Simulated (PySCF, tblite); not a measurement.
**C6H11NSeSi: geometry, infrared bands and NMR shifts**

Aim: predict the infrared bands and NMR shifts of C6H11NSeSi (`C=C(C#N)C[Se][SiH2]CC`).

The runs use tblite 0.8.0 and PySCF 2.14.0, with density-fitted response routines of our own; the level of theory stands in each step. All values are computed, except where a source is named. Atoms are numbered from 0 throughout.

### Step 1. Starting geometry

20 atoms, charge 0, multiplicity 1; geometry from: force field or distance geometry start.

Bonds of the start (Å): C0–C1 1.35, C1–C2 1.45, C2–N3 1.17, C1–C4 1.50, C4–Se5 1.95, Se5–Si6 2.28, Si6–C7 1.86, C7–C8 1.51, C0–H9 1.08, C0–H10 1.09, C4–H11 1.11, C4–H12 1.11, Si6–H13 1.48, Si6–H14 1.49, C7–H15 1.12, C7–H16 1.11, C8–H17 1.10, C8–H18 1.12, C8–H19 1.09.

### Step 2. Geometry optimisation with GFN2-xTB

The job: settings as JSON, then the geometry in Å.

```
{"job": {"kind": "relax", "xc": "GFN2-xTB", "basis": "xTB"}, "charge": 0, "multiplicity": 1}
C      3.430600    -0.522800     0.205800
C      2.722500     0.344900    -0.546300
C      2.969400     1.772000    -0.441800
N      3.126300     2.927200    -0.376400
C      1.671300    -0.136100    -1.494900
Se    -0.045800     0.638100    -1.009400
Si    -1.026900    -0.898500     0.360100
C     -2.849900    -0.583900     0.542700
C     -3.238600     0.807300     0.109000
H      4.154400    -0.083300     0.875700
H      3.259800    -1.592900     0.150600
H      1.567200    -1.235300    -1.385600
H      1.981800     0.152100    -2.519700
H     -0.789000    -2.213900    -0.269300
H     -0.345200    -0.846000     1.688200
H     -3.432600    -1.355000    -0.018400
H     -3.105300    -0.660500     1.620900
H     -2.635200     1.555800     0.645800
H     -4.301800     0.965900     0.413900
H     -3.118100     0.975600    -0.963600
```

Command:

```bash
$ OMP_NUM_THREADS=1 python probes_run.py task.json out
```

One launch serves the whole session: the jobs run in the order shown.

The log of the run:

```text
step      E/eV     max force
  0    -713.41028    2.754
  1    -713.44260    6.528
  2    -713.57819    1.227
  3    -713.61753    0.864
  4    -713.64574    0.327
  5    -713.67067    0.448
  6    -713.68115    0.298
  7    -713.69031    0.163
  8    -713.69527    0.158
  9    -713.70031    0.177
 10    -713.70467    0.176
 11    -713.70821    0.126
 12    -713.71043    0.116
 13    -713.71202    0.135
 14    -713.71362    0.121
 15    -713.71536    0.098
 16    -713.71692    0.110
 17    -713.71821    0.098
 18    -713.71925    0.087
 19    -713.72003    0.062
 20    -713.72063    0.053
 21    -713.72119    0.059
 22    -713.72187    0.077
 23    -713.72264    0.074
 24    -713.72337    0.066
 25    -713.72397    0.062
 26    -713.72463    0.070
 27    -713.72554    0.083
 28    -713.72676    0.098
 29    -713.72817    0.090
 30    -713.72962    0.105
 31    -713.73123    0.101
 32    -713.73325    0.128
 33    -713.73575    0.159
 34    -713.73822    0.127
 35    -713.74024    0.106
 36    -713.74209    0.096
 37    -713.74417    0.159
 38    -713.74668    0.190
 39    -713.74945    0.145
 40    -713.75187    0.131
 41    -713.75373    0.109
 42    -713.75531    0.121
 43    -713.75680    0.126
 44    -713.75834    0.103
 45    -713.75991    0.096
 46    -713.76127    0.133
 47    -713.76289    0.116
 48    -713.76497    0.092
 49    -713.76686    0.103
 50    -713.76850    0.087
 51    -713.76998    0.098
 52    -713.77116    0.087
 53    -713.77245    0.087
 54    -713.77396    0.101
 55    -713.77559    0.086
 56    -713.77711    0.099
 57    -713.77854    0.094
 58    -713.77999    0.083
 59    -713.78139    0.087
 60    -713.78259    0.083
 61    -713.78364    0.088
 62    -713.78467    0.073
 63    -713.78573    0.064
 64    -713.78651    0.060
 65    -713.78732    0.076
 66    -713.78807    0.064
 67    -713.78888    0.080
 68    -713.78965    0.056
 69    -713.79018    0.045
 70    -713.79057    0.049
 71    -713.79095    0.042
 72    -713.79135    0.037
 73    -713.79164    0.031
 74    -713.79181    0.026
 75    -713.79194    0.026
 76    -713.79211    0.038
 77    -713.79235    0.043
 78    -713.79260    0.034
 79    -713.79282    0.030
 80    -713.79301    0.028
 81    -713.79321    0.033
 82    -713.79340    0.032
 83    -713.79353    0.024
 84    -713.79361    0.021
 85    -713.79368    0.021
 86    -713.79377    0.025
 87    -713.79386    0.028
 88    -713.79395    0.027
 89    -713.79404    0.025
 90    -713.79415    0.028
 91    -713.79431    0.030
 92    -713.79447    0.027
 93    -713.79460    0.026
 94    -713.79469    0.020
 95    -713.79480    0.021
 96    -713.79491    0.023
 97    -713.79500    0.017
 98    -713.79503    0.010
 99    -713.79505    0.010
100    -713.79507    0.013
101    -713.79511    0.015
102    -713.79516    0.016
103    -713.79523    0.019
104    -713.79530    0.021
105    -713.79541    0.040
106    -713.79552    0.097
107    -713.79574    0.056
108    -713.79601    0.091
109    -713.79624    0.049
110    -713.79631    0.024
111    -713.79645    0.054
112    -713.79657    0.071
113    -713.79669    0.058
114    -713.79681    0.027
115    -713.79694    0.047
116    -713.79713    0.077
117    -713.79732    0.065
118    -713.79746    0.026
119    -713.79756    0.027
120    -713.79768    0.052
121    -713.79784    0.062
122    -713.79801    0.036
123    -713.79811    0.017
124    -713.79816    0.026
125    -713.79819    0.031
126    -713.79824    0.021
127    -713.79829    0.019
128    -713.79833    0.014
129    -713.79835    0.014
130    -713.79836    0.009
```

The steps of the relaxation: (not every step is listed)

```csv
step,energy from step 0 (eV),largest force (eV/Å)
0,0.0000,2.7539
1,-0.0323,6.5277
2,-0.1679,1.2274
3,-0.2073,0.8639
4,-0.2355,0.3275
5,-0.2604,0.4480
6,-0.2709,0.2983
7,-0.2800,0.1625
8,-0.2850,0.1575
19,-0.3098,0.0618
30,-0.3193,0.1049
41,-0.3435,0.1088
52,-0.3609,0.0867
63,-0.3755,0.0639
74,-0.3815,0.0260
85,-0.3834,0.0214
96,-0.3846,0.0231
107,-0.3855,0.0563
118,-0.3872,0.0260
125,-0.3879,0.0311
126,-0.3880,0.0211
127,-0.3880,0.0192
128,-0.3881,0.0142
129,-0.3881,0.0141
130,-0.3881,0.0093
```

Distances of close pairs at the start and the end, largest changes first:

```csv
bond,before (Å),after (Å),change (Å)
C4–Se5,1.945,1.986,+0.041
Si6–C7,1.859,1.899,+0.040
C1–C2,1.452,1.418,-0.034
C8–H18,1.117,1.088,-0.029
Si6–H14,1.494,1.467,-0.027
C7–H15,1.118,1.091,-0.026
C2–N3,1.168,1.146,-0.022
C7–H16,1.111,1.090,-0.021
```

The final coordinates are the input of the step that follows.

### Step 3. Infrared spectrum with GFN2-xTB

The job: settings as JSON, then the geometry in Å.

```
{"job": {"kind": "ir", "xc": "GFN2-xTB", "basis": "xTB"}, "charge": 0, "multiplicity": 1}
C      2.907223    -0.568156     0.414097
C      2.508890     0.251818    -0.558943
C      2.843368     1.629311    -0.511167
N      3.113455     2.742397    -0.487128
C      1.689134    -0.175454    -1.724051
Se    -0.183648     0.462760    -1.549653
Si    -0.745701    -0.722590     0.325124
C     -2.634754    -0.613926     0.483406
C     -3.150168     0.812795     0.340448
H      3.489889    -0.214879     1.247569
H      2.668431    -1.618010     0.390951
H      1.659631    -1.261499    -1.814740
H      2.047215     0.271281    -2.652858
H     -0.294739    -2.105974     0.132878
H     -0.053588    -0.140747     1.479774
H     -3.101103    -1.240537    -0.278429
H     -2.933554    -1.018587     1.450015
H     -2.747536     1.450887     1.124096
H     -4.236649     0.842143     0.399575
H     -2.850945     1.227645    -0.623696
```

The log of the run:

```text
mode    cm-1     km/mol
  1      18.8      2.60
  2      29.1      0.12
  3      55.3      1.09
  4      59.8      0.56
  5      88.4      0.35
  6     115.6      0.05
  7     157.9      0.46
  8     191.6      6.29
  9     231.8      0.39
 10     286.5      2.48
 11     289.9      6.02
 12     350.6      1.85
 13     367.6     30.16
 14     465.1     50.04
 15     488.4     14.05
 16     556.1      2.78
 17     563.0      2.67
 18     644.3    131.96
 19     651.6    106.91
 20     714.5      0.68
 21     719.8     99.64
 22     750.5    239.89
 23     777.5    225.23
 24     795.1      4.02
 25     854.1      7.85
 26     892.5     31.73
 27     956.2      3.31
 28     978.6     26.79
 29    1018.8      8.85
 30    1076.1      9.49
 31    1091.2      1.25
 32    1170.9      9.52
 33    1233.6      3.38
 34    1265.4     10.77
 35    1280.9      3.86
 36    1391.7      1.36
 37    1418.7      1.44
 38    1420.1      3.19
 39    1473.2      1.08
 40    1497.6      2.88
 41    1505.9      4.17
 42    1656.0     10.88
 43    2212.8    322.31
 44    2228.5    174.79
 45    2377.6    119.59
 46    2972.4     21.73
 47    2974.4     12.11
 48    2975.3      5.87
 49    2986.6     32.80
 50    2996.2     52.35
 51    3022.1     40.94
 52    3033.3     23.65
 53    3107.1      4.56
 54    3139.1     17.14
```

The strongest bands and the atoms that carry them (share of the mass-weighted mode):

```csv
cm⁻¹,km/mol,atoms
644,132.0,"C1 23 %, H14 22 %, H13 18 %, C4 13 %"
652,106.9,"H14 23 %, C1 23 %, H13 15 %, C4 12 %"
720,99.6,"C7 33 %, Si6 24 %, H15 15 %"
750,239.9,"H16 24 %, C7 17 %, H15 16 %, Si6 11 %"
778,225.2,"H13 47 %, H14 42 %"
2213,322.3,"H13 85 %, H14 11 %"
2228,174.8,"H14 86 %, H13 12 %"
2378,119.6,"C2 60 %, N3 39 %"
```

### Step 4. NMR shieldings: PBE0/pcSseg-1

The job, as its differences from that of step 3:

```diff
@@ -1,2 +1,2 @@
-{"job": {"kind": "ir", "xc": "GFN2-xTB", "basis": "xTB"}, "charge": 0, "multiplicity": 1}
+{"job": {"kind": "nmr", "xc": "PBE0", "basis": "pcSseg-1"}, "charge": 0, "multiplicity": 1}
 C      2.907223    -0.568156     0.414097
```

Method: GIAO PBE0/pcSseg-1 NMR shielding, non-relativistic, gas phase.

The log of the run:

```text
coarse grid: 77136 points
cycle   1  E = -2979.9105731674  dE = -8.321e-02  |g| = 8.150e-01  |ddm| = 4.237e+00
cycle   2  E = -2979.7814332444  dE =  1.291e-01  |g| = 9.870e-01  |ddm| = 1.266e+00
cycle   3  E = -2979.9417078689  dE = -1.603e-01  |g| = 4.578e-01  |ddm| = 1.067e+00
cycle   4  E = -2979.9848317878  dE = -4.312e-02  |g| = 8.095e-02  |ddm| = 3.393e-01
cycle   5  E = -2979.9861836721  dE = -1.352e-03  |g| = 2.008e-02  |ddm| = 8.268e-02
cycle   6  E = -2979.9862848325  dE = -1.012e-04  |g| = 4.665e-03  |ddm| = 2.249e-02
cycle   7  E = -2979.9862890908  dE = -4.258e-06  |g| = 2.515e-03  |ddm| = 6.995e-03
final grid: 162336 points
cycle   8  E = -2979.9862626906  dE =  3.444e-06  |g| = 4.415e-03  |ddm| = 6.567e-03
cycle   9  E = -2979.9862506409  dE =  1.205e-05  |g| = 8.030e-03  |ddm| = 1.101e-02
cycle  10  E = -2979.9862678597  dE = -1.722e-05  |g| = 3.752e-04  |ddm| = 7.148e-03
cycle  11  E = -2979.9862678895  dE = -2.973e-08  |g| = 1.165e-04  |ddm| = 3.269e-04
cycle  12  E = -2979.9862678923  dE = -2.820e-09  |g| = 1.659e-05  |ddm| = 9.390e-05
cycle  13  E = -2979.9862678923  dE = -7.458e-11  |g| = 3.591e-06  |ddm| = 1.446e-05
converged SCF energy = -2979.9862678923

GIAO shielding tensors (ppm)
atom      isotropic    diamagn.    paramagn.     s11        s22        s33       span
  0 C       51.935     251.552    -199.617    -64.165     62.231    157.739    221.904
  1 C       58.608     259.553    -200.946    -56.399     78.198    154.024    210.423
  2 C       63.929     258.218    -194.289    -55.781    -45.685    293.253    349.034
  3 N      -50.045     340.684    -390.729   -201.579   -189.975    241.420    442.998
  4 C      150.487     247.985     -97.498    130.171    152.970    168.320     38.149
  5 Se    1938.078    3004.747   -1066.669   1568.460   1708.802   2536.973    968.513
  6 Si     368.361     882.762    -514.402    326.661    361.609    416.813     90.152
  7 C      180.490     254.198     -73.708    174.562    181.424    185.484     10.921
  8 C      174.636     247.974     -73.337    167.115    171.722    185.072     17.957
  9 H       25.704      28.668      -2.964     21.837     25.058     30.218      8.382
 10 H       25.908      31.145      -5.237     21.181     25.404     31.139      9.959
 11 H       28.270      31.538      -3.268     22.263     26.888     35.659     13.397
 12 H       28.418      29.983      -1.565     22.618     26.360     36.276     13.658
 13 H       27.030      32.180      -5.151     22.920     25.527     32.641      9.721
 14 H       26.969      32.783      -5.814     22.639     26.524     31.744      9.104
 15 H       30.534      31.251      -0.717     26.223     28.267     37.112     10.888
 16 H       30.697      30.798      -0.102     25.487     28.199     38.404     12.916
 17 H       30.604      31.066      -0.462     26.444     28.721     36.646     10.202
 18 H       30.279      27.335       2.944     24.843     27.289     38.706     13.864
 19 H       30.747      31.800      -1.054     24.019     33.160     35.060     11.040
```

It took 2.4 min on 1 thread of Arm Neoverse N1, shared host; peak memory 1.1 GiB.

Shifts follow as δ = σ(reference) − σ, with reference shieldings (ppm) from runs at the same level and on the same kind of geometry: ¹H TMS 31.72, ¹³C TMS 186.9, ²⁹Si TMS 349.2, ¹⁵N NH3 267.7, ⁷⁷Se Me2Se 1758. The references are single molecules in the gas phase, so shifts against H2O, NH3, PH3, H3PO4 or CFCl3 are not on the usual liquid scales and can be off by tens of ppm. Atoms listed in one row are averaged.

```csv
atoms,environment,σ (ppm),δ (ppm)
C0,terminal =CH2 carbon,51.9,135.0
C1,fully substituted alkene carbon,58.6,128.3
C2,nitrile carbon,63.9,123.0
C4,allylic sp3 CH2 bonded to Se,150.5,36.4
C8,methyl carbon,174.6,12.3
C7,sp3 CH2 bonded to Si,180.5,6.4
H9,hydrogen on a terminal =CH2 carbon,25.70,6.01
H10,hydrogen on a terminal =CH2 carbon,25.91,5.81
"H13, H14","hydrogen on a silicon bonded to C, Se",27.00,4.72
"H11, H12",hydrogen on an allylic sp3 CH2 bonded to Se,28.34,3.37
"H17, H18, H19",hydrogen on a methyl carbon,30.54,1.17
"H15, H16",hydrogen on an sp3 CH2 bonded to Si,30.62,1.10
N3,nitrile nitrogen,-50.0,317.8
Se5,"selenium bonded to C, Si",1938,-180
Si6,"silicon bonded to C, Se, 2 H",368.4,-19.2
```

Charges from the same density, by scheme (e):

```csv
atoms,Mulliken,IAO,Hirshfeld,ESP fit
C0,0.01,-0.28,-0.06,-0.43
C1,-0.37,-0.03,0.02,-0.05
C2,0.18,0.14,0.07,0.48
N3,-0.24,-0.23,-0.21,-0.48
C4,-0.17,-0.35,-0.07,-0.38
Se5,-0.35,-0.11,-0.03,-0.17
Si6,0.65,0.63,0.29,0.06
C7,-0.57,-0.52,-0.15,0.07
C8,-0.30,-0.41,-0.12,-0.36
```

Mayer bond orders: C0–C1 1.89, C1–C2 1.00, C2–N3 3.03, C1–C4 1.01, C4–Se5 1.02, Se5–Si6 0.91, Si6–C7 0.94, C7–C8 1.05.

Orbitals, density, ELF and potential are computed afterwards from the orbital file.

Frontier orbitals at PBE0/pcSseg-1, with the share of their density that lies nearest to each atom:

```csv
orbital,energy (eV),lies on
HOMO,-6.81,Se5 80 %
LUMO,-1.66,C0 26 %; C1 21 %; N3 12 %
```

ELF in a plane through or near 6 of the atoms.

Ten even steps from '0' (0.00) to '9' (1.00):
```
0000000000000000000000000000
0000000000000000000000000000
0000000100000000000000000000
0000013432000000000000000000
0000025543000331000100000000
0000024665003763005620000000
0000025766106885018953781000
0000015666106885018967996000
0000003786304775004329998000
0000014625511575336976883000
0000037864510422185362000000
0000146765200214194364000000
0000023688401540165786000000
0000002799702899422574000000
0000001799602999400010000000
0000000388101899300000000000
0000000000000143000000000000
0000000000000000000000000000
0000000000000000000000000000
0000000000000000000000000000
```
The map spans 13.7 Å across and 10.1 Å up, centred on the molecule. Atoms in the plane (x, y in Å): C1 (-2.6, 0.2), Si6 (0.8, -0.8), C7 (2.7, -0.6), C8 (3.2, 0.8), H10 (-2.5, -1.9), H18 (4.3, 0.9).

On the surface of density 0.002 e/bohr³ the electrostatic potential runs from -1.77 V near N3 to 1.33 V near H10.

### Step 5. Results

```
                                                              quantity                                     value
                             strongest single infrared mode (GFN2-xTB)                     2213 cm⁻¹, 322 km/mol
                                          zero-point energy (GFN2-xTB)                             93.7 kcal/mol
                                ¹³C shifts against TMS (PBE0/pcSseg-1)  135.0, 128.3, 123.0, 36.4, 12.3, 6.4 ppm
¹H shifts against TMS (PBE0/pcSseg-1, means over atoms taken as alike)    6.01, 5.81, 4.72, 3.37, 1.17, 1.10 ppm
                                ¹⁵N shifts against NH3 (PBE0/pcSseg-1)                                 317.8 ppm
                             ⁷⁷Se shifts against Me2Se (PBE0/pcSseg-1)                                  -180 ppm
                               ²⁹Si shifts against TMS (PBE0/pcSseg-1)                                 -19.2 ppm
                                 surface potential, least and greatest                        -1.77 V and 1.33 V
```

In words: Relaxing lowered the energy by 0.388 eV in 130 steps; the close pair that moved most is C4–Se5, from 1.945 to 1.986 Å. No mode is imaginary among the 54: a minimum at this level. The strongest single mode, at 2213 cm⁻¹, moves mainly H13. Unscaled tight-binding wavenumbers are off by several per cent, some by more. Its intensities can rank the bands wrongly. C0 (terminal =CH2 carbon) lies farthest downfield among carbon, at 135.0 ppm; as expected for a trigonal carbon in a double bond. At PBE0/pcSseg-1: The largest span, 969 ppm, is at Se5, where the paramagnetic term is -1067 ppm. By nearest atom (PBE0/pcSseg-1), the HOMO sits on Se5 80 % and the LUMO on C0 26 %; C1 21 %. Spin-orbit coupling is left out, which matters for shieldings and couplings at and beside the heavy atoms.
